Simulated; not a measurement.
Predict the output of the script below (Python API).

`ip.py`
```python
"""Removing and adding an electron on CH6BNSi at fixed geometry."""

import dft


def energy(molecule, charge=0, unpaired=0):
    calc = molecule.calculation().basis(gaussian="def2-SVPD").functional("hf")
    if charge:
        calc = calc.charge(charge)
    if unpaired:
        calc = calc.spin("collinear", total=unpaired)
    report = calc.run(threads=1, backend="cpu").report
    if report["published_state_doubts"]:
        print("  doubts:", report["published_state_doubts"])
    return report["free_energy_ev"]

GEOMETRY = """
C    -0.78690    1.86100   -0.95460
N    -0.34660    1.13340   -0.06390
B    -0.05520   -0.31440   -0.34350
Si    0.79330   -1.40260    1.08280
H    -1.04340    1.53810   -1.98850
H    -1.04920    2.95770   -0.72920
H    -0.19170   -0.79120   -1.38970
H     0.98050   -2.75970    0.57630
H    -0.21710   -1.43650    2.25830
H     1.99940   -0.83690    1.55480
"""

geometry = dft.Crystal.molecule()
for line in GEOMETRY.strip().splitlines():
    symbol, *xyz = line.split()
    geometry = geometry.atom(symbol, [float(v) for v in xyz])

# total-energy differences at one geometry
parent = energy(geometry, 0, 0)
cation = energy(geometry, 1, 1)
print(f"E(N)   = {parent:.5f} eV")
print(f"E(N-1) = {cation:.5f} eV  (1 unpaired)")
print(f"vertical ionisation energy {cation - parent:.3f} eV")
anion = energy(geometry, -1, 1)
print(f"E(N+1) = {anion:.5f} eV  (1 unpaired)")
print(f"vertical electron affinity {parent - anion:.3f} eV" + ("" if anion < parent else " (unbound in this basis)"))
print(f"fundamental gap IP - EA = {cation + anion - 2 * parent:.3f} eV")
```

```console
$ python ip.py
E(N)   = -11134.96042 eV
E(N-1) = -11126.70387 eV  (1 unpaired)
vertical ionisation energy 8.257 eV
E(N+1) = -11134.83297 eV  (1 unpaired)
vertical electron affinity -0.127 eV (unbound in this basis)
fundamental gap IP - EA = 8.384 eV
```

At this unrelaxed geometry removing an electron costs 8.26 eV and an added one is unbound in this basis (by 0.13 eV).

What to keep in mind:
- Total energies depend on the basis set; only differences at equal settings carry meaning.
- The geometry is a force-field or estimated start, not a minimum of this method, and the basis set is short of its limit. All parts are taken at fixed geometry, without zero-point energy. At an unrelaxed start these energies can be a whole eV from those at the minimum, and a small affinity can change sign.
- The expectation value of S² is noticeably off S(S+1) in at least one run, so that state is spin-contaminated.
- Hartree-Fock leaves correlation out, so bond, atomisation and ionisation energies come out well too low.
- A negative electron affinity means that the anion is unbound here; its size hangs on the basis and tends to about zero as the basis grows, and so does its part in any gap built on it.
- Wall time of the script: 11 s on 1 thread of Arm Neoverse V1, with other jobs on the host, peak memory 0.35 GiB.
